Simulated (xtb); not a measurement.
**A workflow on CH4Cl2OSi (SMILES O[SiH2]C(Cl)Cl)**

Wanted: an optimisation with harmonic vibrations (singlet CH4Cl2OSi, GFN1-xTB), then the energy (doublet CH4Cl2OSi+, GFN1-xTB), then an optimisation with harmonic vibrations (doublet CH4Cl2OSi+, GFN1-xTB), then a single-point energy (singlet CH4Cl2OSi, GFN1-xTB), then charged excitations (singlet CH4Cl2OSi, GFN2-xTB) of CH4Cl2OSi. 

Program for the calculation: xtb 6.7.1 later snapshot.

### 1 The structure to begin with

CH4Cl2OSi has 9 atoms, charge 0, and is taken as a singlet. As SMILES, `O[SiH2]C(Cl)Cl`. The shape is that of a GFN2-xTB optimisation. This is one conformer, not always the lowest. The run starts from this shape.

Bond lengths: O1–Si2 1.614 Å, Si2–C3 1.933 Å, C3–Cl4 1.775 Å, C3–Cl5 1.783 Å, O1–H6 0.956 Å, Si2–H7 1.452 Å, Si2–H8 1.457 Å, C3–H9 1.089 Å. Some angles: O1–Si2–C3 108.8°, Si2–C3–Cl4 111.1°, Si2–C3–Cl5 109.1°, Cl4–C3–Cl5 109.3°, O1–Si2–H7 103.6°, O1–Si2–H8 113.4°, C3–Si2–H7 108.3°, C3–Si2–H8 105.7°, Si2–O1–H6 123.2°, Si2–C3–H9 114.8°.

### 2 An optimisation with harmonic vibrations at GFN1-xTB (ALPB phenol) (run 1)

mol.xyz

```xyz
9
CH4Cl2OSi
O      0.61131     1.54617     0.91152
Si     0.87996     0.23409     0.01096
C     -0.75225    -0.79702    -0.08747
Cl    -0.54405    -2.22481    -1.12180
Cl    -2.05027     0.22939    -0.75227
H     -0.10968     2.15270     0.75090
H      1.84904    -0.51955     0.78575
H      1.23546     0.54204    -1.36802
H     -1.11952    -1.16301     0.87044
```

Command:

```console
$ xtb mol.xyz --ohess tight --alpb phenol --gfn 1 > mol.out
```

Output, shortened:

```text
* xtb version 6.7.1
[...]
      * Solvation model:               ALPB
        Solvent                        phenol
[...]
        Solvent mass                       9.4110E+01 g/mol
[...]
          :  # basis functions                  46          :
[...]
          :  # electrons                        32          :
[...]
          :  Hamiltonian                  GFN1-xTB          :
[...]
          :  net charge                          0          :
          :  unpaired electrons                  0          :
[...]
   *** convergence criteria satisfied after 10 iterations ***
[...]
   *** GEOMETRY OPTIMIZATION CONVERGED AFTER 18 ITERATIONS ***
[...]
   *** convergence criteria satisfied after 3 iterations ***
[...]
         ::                     SUMMARY                     ::
         :::::::::::::::::::::::::::::::::::::::::::::::::::::
         :: total energy             -19.429903978125 Eh    ::
         :: w/o Gsasa/hb/shift       -19.427563451865 Eh    ::
         :: gradient norm              0.000264953897 Eh/a0 ::
         :: HOMO-LUMO gap              5.490954576394 eV    ::
         ::.................................................::
         :: SCC energy               -19.524321934003 Eh    ::
         :: -> electrostatic           0.040659833470 Eh    ::
         :: -> Gsolv                  -0.011192690702 Eh    ::
         ::    -> Gelec               -0.008852164442 Eh    ::
         ::    -> Gsasa               -0.005460096640 Eh    ::
         ::    -> Ghb                 -0.000555755658 Eh    ::
         ::    -> Gshift               0.003675326038 Eh    ::
         :: repulsion energy           0.098182158225 Eh    ::
         :: dispersion energy         -0.003764202347 Eh    ::
         :: halogen bond corr.         0.000000000000 Eh    ::
[...]
        16        2.0000           -0.4232099             -11.5161 (HOMO)
        17                         -0.2214210              -6.0252 (LUMO)
[...]
 projected vibrational frequencies (cm⁻¹)
eigval :       -0.00    -0.00    -0.00     0.00     0.00     0.00
eigval :       81.24   123.51   165.89   218.01   268.41   384.00
eigval :      407.81   512.99   638.78   682.74   766.25   782.59
eigval :      820.47   863.81   930.43  1078.48  1181.93  2234.39
eigval :     2255.62  3045.40  3791.68
 reduced masses (amu)
    1:     16.50    2:     11.00    3:      8.81    4:     12.82    5:     14.32    6:     12.28
    7:     10.78    8:      3.54    9:      8.79   10:      8.17   11:     18.80   12:      1.14
[...]
         ::                  THERMODYNAMIC                  ::
         :::::::::::::::::::::::::::::::::::::::::::::::::::::
         :: total free energy         -19.414059776364 Eh   ::
         ::.................................................::
         :: total energy              -19.429903978819 Eh   ::
         :: zero point energy           0.048375561487 Eh   ::
         :: G(RRHO) w/o ZPVE           -0.032531359033 Eh   ::
         :: G(RRHO) contrib.            0.015844202455 Eh   ::
         :::::::::::::::::::::::::::::::::::::::::::::::::::::
[...]
          | TOTAL ENERGY              -19.429903978819 Eh   |
          | TOTAL ENTHALPY            -19.373177628475 Eh   |
          | TOTAL FREE ENERGY         -19.414059776364 Eh   |
          | GRADIENT NORM               0.000264952529 Eh/α |
[...]
```

Standard error:

```text
normal termination of xtb
```

It also wrote xtbopt.xyz:

```text
9
 energy: -19.429903978125 gnorm: 0.000264953897 xtb: 6.7.1
O            0.54783179539985        1.62567304868551        0.73548225777638
Si           0.71983978646725        0.21888794713591       -0.02074740652521
C           -0.89222650168573       -0.80825352654826       -0.03507260159004
Cl          -0.11663772720553       -2.13404583282726       -0.99410124623695
Cl          -2.20467345839242       -0.05600090960140       -0.98399535052354
H            0.52853139779523        2.46524593223364        1.17685575327515
H            1.72186072112219       -0.54031448120063        0.68864107831206
H            1.04988994203693        0.51107535132299       -1.39531206463079
H           -1.35441595550286       -1.28226752918306        0.82825958014295
```

It took 0.49 s on 1 thread of Arm Neoverse V2, shared host.

### 3 The doublet cation: the energy at GFN1-xTB (ALPB phenol) (run 2)

mol.xyz

```xyz
9

O      0.547821     1.625675     0.735487
Si     0.719839     0.218892    -0.020745
C     -0.892222    -0.808258    -0.035077
Cl    -0.116623    -2.134045    -0.994105
Cl    -2.204670    -0.056011    -0.984003
H      0.528514     2.465247     1.176862
H      1.721861    -0.540307     0.688646
H      1.049892     0.511083    -1.395308
H     -1.354412    -1.282276     0.828253
```

Command:

```console
$ xtb mol.xyz --chrg 1 -u 1 --alpb phenol --scc --gfn 1 -P 1 > run.log 2> xtb.err
```

Output, shortened:

```text
* xtb version 6.7.1
[...]
      * Solvation model:               ALPB
        Solvent                        phenol
[...]
        Solvent mass                       9.4110E+01 g/mol
[...]
          :  # basis functions                  46          :
[...]
          :  # electrons                        31          :
[...]
          :  Hamiltonian                  GFN1-xTB          :
[...]
          :  net charge                          1          :
          :  unpaired electrons                  1          :
[...]
   *** convergence criteria satisfied after 11 iterations ***
[...]
         ::                     SUMMARY                     ::
         :::::::::::::::::::::::::::::::::::::::::::::::::::::
         :: total energy             -18.985704204965 Eh    ::
         :: w/o Gsasa/hb/shift       -18.983394043568 Eh    ::
         :: gradient norm              0.079545731873 Eh/a0 ::
         :: HOMO-LUMO gap              5.147713064441 eV    ::
         ::.................................................::
         :: SCC energy               -19.080122050787 Eh    ::
         :: -> electrostatic           0.124807791408 Eh    ::
         :: -> Gsolv                  -0.081533616300 Eh    ::
         ::    -> Gelec               -0.079223454903 Eh    ::
         ::    -> Gsasa               -0.005460095949 Eh    ::
         ::    -> Ghb                 -0.000525391486 Eh    ::
         ::    -> Gshift               0.003675326038 Eh    ::
         :: repulsion energy           0.098182048028 Eh    ::
         :: dispersion energy         -0.003764202206 Eh    ::
         :: halogen bond corr.         0.000000000000 Eh    ::
[...]
        16        1.0049           -0.4671390             -12.7115 (HOMO)
        17                         -0.2779640              -7.5638 (LUMO)
[...]
          | TOTAL ENERGY              -18.985704204965 Eh   |
          | GRADIENT NORM               0.079545731873 Eh/α |
          | HOMO-LUMO GAP               5.147713064441 eV   |
           -------------------------------------------------
[...]
```

Standard error:

```text
normal termination of xtb
```

It took 0.021 s on 1 thread of Arm Neoverse V2, shared host.

### 4 The doublet cation: an optimisation with harmonic vibrations at GFN1-xTB (ALPB phenol) (run 3)

struc.xyz

```xyz
9

O      0.54782     1.62568     0.73549
Si     0.71984     0.21889    -0.02074
C     -0.89222    -0.80826    -0.03508
Cl    -0.11662    -2.13404    -0.99410
Cl    -2.20467    -0.05601    -0.98400
H      0.52851     2.46525     1.17686
H      1.72186    -0.54031     0.68865
H      1.04989     0.51108    -1.39531
H     -1.35441    -1.28228     0.82825
```

Command:

```console
$ xtb struc.xyz --alpb phenol --gfn 1 --ohess tight -c 1 --uhf 1 > struc.out
```

Output, shortened:

```text
* xtb version 6.7.1
[...]
      * Solvation model:               ALPB
        Solvent                        phenol
[...]
        Solvent mass                       9.4110E+01 g/mol
[...]
          :  # basis functions                  46          :
[...]
          :  # electrons                        31          :
[...]
          :  Hamiltonian                  GFN1-xTB          :
[...]
          :  net charge                          1          :
          :  unpaired electrons                  1          :
[...]
   *** convergence criteria satisfied after 11 iterations ***
[...]
   *** GEOMETRY OPTIMIZATION CONVERGED AFTER 17 ITERATIONS ***
[...]
   *** convergence criteria satisfied after 3 iterations ***
[...]
         ::                     SUMMARY                     ::
         :::::::::::::::::::::::::::::::::::::::::::::::::::::
         :: total energy             -19.000436353532 Eh    ::
         :: w/o Gsasa/hb/shift       -18.998189389553 Eh    ::
         :: gradient norm              0.000132523329 Eh/a0 ::
         :: HOMO-LUMO gap              4.609591500472 eV    ::
         ::.................................................::
         :: SCC energy               -19.100000999285 Eh    ::
         :: -> electrostatic           0.124211326235 Eh    ::
         :: -> Gsolv                  -0.081331310671 Eh    ::
         ::    -> Gelec               -0.079084346691 Eh    ::
         ::    -> Gsasa               -0.005459881412 Eh    ::
         ::    -> Ghb                 -0.000462408606 Eh    ::
         ::    -> Gshift               0.003675326038 Eh    ::
         :: repulsion energy           0.103402763619 Eh    ::
         :: dispersion energy         -0.003838117866 Eh    ::
         :: halogen bond corr.         0.000000000000 Eh    ::
[...]
        16        1.0000           -0.4312578             -11.7351 (HOMO)
        17                         -0.2618584              -7.1255 (LUMO)
[...]
          | TOTAL ENERGY              -19.000436353965 Eh   |
          | TOTAL ENTHALPY            -18.944456318733 Eh   |
          | TOTAL FREE ENERGY         -18.985656848748 Eh   |
          | GRADIENT NORM               0.000132521383 Eh/α |
[...]
```

Standard error:

```text
normal termination of xtb
```

It also wrote vibspectrum:

```text
$vibrational spectrum
#  mode     symmetry     wave number   IR intensity    selection rules
#                         cm**(-1)      (km*mol⁻¹)        IR
     1                      -0.00         0.00000          -
     2                      -0.00         0.00000          -
     3                      -0.00         0.00000          -
     4                       0.00         0.00000          -
     5                       0.00         0.00000          -
     6                       0.00         0.00000          -
     7        a             58.19         4.35876         YES
     8        a            105.63         7.98785         YES
     9        a            165.30        29.16746         YES
    10        a            206.87         8.80372         YES
    11        a            276.75         1.54781         YES
    12        a            399.53       316.63807         YES
    13        a            431.57         2.37643         YES
    14        a            469.31       358.85944         YES
    15        a            517.85        97.19916         YES
    16        a            705.61        26.61806         YES
    17        a            734.50        20.92703         YES
    18        a            805.73       224.54680         YES
    19        a            811.54        84.01126         YES
    20        a            839.02        68.62735         YES
    21        a            866.30       261.55261         YES
    22        a            973.67       225.54812         YES
    23        a           1129.98        20.97879         YES
    24        a           2212.72       196.52127         YES
    25        a           2297.94       140.68281         YES
    26        a           3086.92         8.67657         YES
    27        a           3729.39       264.47622         YES
$end
```

It also wrote xtbopt.xyz:

```text
9
 energy: -19.000436353532 gnorm: 0.000132523329 xtb: 6.7.1
O            0.50201968975970        1.65652484263760        0.68575786537036
Si           0.66961647379012        0.27587798968888       -0.08561197022357
C           -0.90111569397540       -1.03425167362987       -0.02318229765853
Cl          -0.19065439203224       -2.19986817154555       -1.05512831486882
Cl          -1.75967457369947        0.24719506556119       -0.80181057414493
H            0.40849421634787        2.49225897024253        1.13434580742702
H            1.58296371382044       -0.50643235949123        0.71461590559762
H            1.03339465084327        0.47995644011464       -1.45708954191930
H           -1.34504408478449       -1.41126110354330        0.88812312042016
```

It took 0.5 s on 1 thread of Arm Neoverse V2, shared host.

### 5 A single-point energy at GFN1-xTB (ALPB phenol) (run 4)

xtb.inp

```
$chrg 0
$spin 0
$end
```

geom.xyz

```xyz
9

O      0.50200900     1.65652600     0.68576300
Si     0.66961500     0.27588200    -0.08560900
C     -0.90111000    -1.03425600    -0.02318700
Cl    -0.19063900    -2.19986700    -1.05513300
Cl    -1.75967300     0.24718700    -0.80181600
H      0.40847700     2.49225900     1.13435200
H      1.58296400    -0.50642500     0.71462100
H      1.03339700     0.47996400    -1.45708500
H     -1.34504000    -1.41127000     0.88811600
```

Command:

```console
$ xtb geom.xyz --input xtb.inp --sp --alpb phenol --gfn1 > run.log 2> xtb.err
```

Output, shortened:

```text
* xtb version 6.7.1
[...]
[WARNING] Please study the warnings concerning your input carefully
-1- prog_main_parseArguments: The use of '--gfn1' is discouraged, please use '--gfn 1' next time
########################################################################
[...]
      * Solvation model:               ALPB
        Solvent                        phenol
[...]
        Solvent mass                       9.4110E+01 g/mol
[...]
          :  # basis functions                  46          :
[...]
          :  # electrons                        32          :
[...]
          :  Hamiltonian                  GFN1-xTB          :
[...]
          :  net charge                          0          :
          :  unpaired electrons                  0          :
[...]
   *** convergence criteria satisfied after 10 iterations ***
[...]
         ::                     SUMMARY                     ::
         :::::::::::::::::::::::::::::::::::::::::::::::::::::
         :: total energy             -19.403539081050 Eh    ::
         :: w/o Gsasa/hb/shift       -19.401273391936 Eh    ::
         :: gradient norm              0.105737633861 Eh/a0 ::
         :: HOMO-LUMO gap              4.871112776931 eV    ::
         ::.................................................::
         :: SCC energy               -19.503103729908 Eh    ::
         :: -> electrostatic           0.039213829378 Eh    ::
         :: -> Gsolv                  -0.010300640220 Eh    ::
         ::    -> Gelec               -0.008034951106 Eh    ::
         ::    -> Gsasa               -0.005459881525 Eh    ::
         ::    -> Ghb                 -0.000481133627 Eh    ::
         ::    -> Gshift               0.003675326038 Eh    ::
         :: repulsion energy           0.103402766776 Eh    ::
         :: dispersion energy         -0.003838117918 Eh    ::
         :: halogen bond corr.         0.000000000000 Eh    ::
[...]
        16        2.0000           -0.3760139             -10.2319 (HOMO)
        17                         -0.1970038              -5.3607 (LUMO)
[...]
          | TOTAL ENERGY              -19.403539081050 Eh   |
          | GRADIENT NORM               0.105737633861 Eh/α |
          | HOMO-LUMO GAP               4.871112776931 eV   |
           -------------------------------------------------
[...]
```

Standard error:

```text
normal termination of xtb
```

It took 0.021 s on 1 thread of Arm Neoverse V2, shared host.

### 6 Ionisation and attachment energies at GFN2-xTB (ALPB phenol) (run 5)

geom.xyz

```xyz
9

O      0.547821     1.625675     0.735487
Si     0.719839     0.218892    -0.020745
C     -0.892222    -0.808258    -0.035077
Cl    -0.116623    -2.134045    -0.994105
Cl    -2.204670    -0.056011    -0.984003
H      0.528514     2.465247     1.176862
H      1.721861    -0.540307     0.688646
H      1.049892     0.511083    -1.395308
H     -1.354412    -1.282276     0.828253
```

Command:

```console
$ xtb geom.xyz --gfn 2 --alpb phenol --vipea -P 1 > out.txt 2> xtb.err
```

Output, shortened:

```text
* xtb version 6.7.1
[...]
      * Solvation model:               ALPB
        Solvent                        phenol
[...]
        Solvent mass                       9.4110E+01 g/mol
[...]
          :  # basis functions                  42          :
[...]
          :  # electrons                        32          :
[...]
          :  Hamiltonian                  GFN2-xTB          :
[...]
          :  net charge                          0          :
          :  unpaired electrons                  0          :
[...]
   *** convergence criteria satisfied after 16 iterations ***
[...]
         ::                     SUMMARY                     ::
         :::::::::::::::::::::::::::::::::::::::::::::::::::::
         :: total energy             -19.111674825044 Eh    ::
         :: w/o Gsasa/hb/shift       -19.108347808103 Eh    ::
         :: gradient norm              0.042419310298 Eh/a0 ::
         :: HOMO-LUMO gap              5.431957262043 eV    ::
         ::.................................................::
         :: SCC energy               -19.202510817512 Eh    ::
         :: -> isotropic ES            0.047830366755 Eh    ::
         :: -> anisotropic ES         -0.000328466616 Eh    ::
         :: -> anisotropic XC         -0.000663176573 Eh    ::
         :: -> dispersion             -0.006769668070 Eh    ::
         :: -> Gsolv                  -0.009638704163 Eh    ::
         ::    -> Gelec               -0.006311687223 Eh    ::
         ::    -> Gsasa               -0.004367063278 Eh    ::
         ::    -> Ghb                 -0.001387641486 Eh    ::
         ::    -> Gshift               0.002427687824 Eh    ::
[...]
        17        1.0000           -0.1608413              -4.3767 (HOMO)
        18        0.0000           -0.1351677              -3.6781 (LUMO)
[...]
molecular dipole:
                 x           y           z       tot (Debye)
 q only:        1.988       2.130       1.881
   full:        1.872       2.306       2.355       9.635
molecular quadrupole (traceless):
[...]
          | TOTAL ENERGY              -19.296755338115 Eh   |
          | GRADIENT NORM               0.122433213509 Eh/α |
          | HOMO-LUMO GAP               0.698615149667 eV   |
           -------------------------------------------------
[...]
```

Standard error:

```text
normal termination of xtb
```

Run time: 0.037 s. Hardware: 1 thread of Arm Neoverse V2, shared host.

### 7 Summary of results

```
                                                               quantity          value
                               run 1, GFN1-xTB: total energy at the end   -19.42990 Eh
                                         run 1, GFN1-xTB: dipole moment         3.32 D
                                           run 1, GFN1-xTB: HOMO energy      -11.52 eV
                                           run 1, GFN1-xTB: LUMO energy       -6.03 eV
                                         run 1, GFN1-xTB: HOMO–LUMO gap        5.49 eV
                                     run 1, GFN1-xTB: dispersion energy   -9.88 kJ/mol
                            run 1, GFN1-xTB: solvent term in the energy   -29.4 kJ/mol
                            run 1, GFN1-xTB: lowest harmonic wavenumber        81 cm⁻¹
                           run 1, GFN1-xTB: highest harmonic wavenumber      3792 cm⁻¹
                                     run 1, GFN1-xTB: zero-point energy   127.0 kJ/mol
                                    doublet cation, run 2: total energy   -18.98570 Eh
                     doublet cation, run 2: HOMO energy (partly filled)      -12.71 eV
                                     doublet cation, run 2: LUMO energy       -7.56 eV
                               doublet cation, run 2: dispersion energy   -9.88 kJ/mol
                      doublet cation, run 2: solvent term in the energy  -214.1 kJ/mol
                         doublet cation, run 3: total energy at the end   -19.00044 Eh
                     doublet cation, run 3: HOMO energy (partly filled)      -11.74 eV
                                     doublet cation, run 3: LUMO energy       -7.13 eV
                               doublet cation, run 3: dispersion energy  -10.08 kJ/mol
                      doublet cation, run 3: solvent term in the energy  -213.5 kJ/mol
                      doublet cation, run 3: lowest harmonic wavenumber        58 cm⁻¹
                     doublet cation, run 3: highest harmonic wavenumber      3729 cm⁻¹
                               doublet cation, run 3: zero-point energy   124.6 kJ/mol
                                          run 4, GFN1-xTB: total energy   -19.40354 Eh
                                         run 4, GFN1-xTB: dipole moment         3.44 D
                                           run 4, GFN1-xTB: HOMO energy      -10.23 eV
adiabatic ionisation energy (to the doublet cation, no zero-point term)      11.686 eV
```

**Reading.** xTB total energies overstate such differences by several eV unless an empirical shift is taken off; none is applied here. The adiabatic ionisation energy (to the doublet cation, no zero-point term) is 11.69 eV (1128 kJ/mol). All 21 modes (run 1, GFN1-xTB) are real, so the shape is a minimum at this level. Mulliken charges (doublet cation, run 2) run from -0.49 on O1 to +0.47 on Si2. All 21 modes (doublet cation, run 3) are real, so the shape is a minimum at this level. Mulliken charges (doublet cation, run 3) run from -0.49 on O1 to +0.47 on Si2.
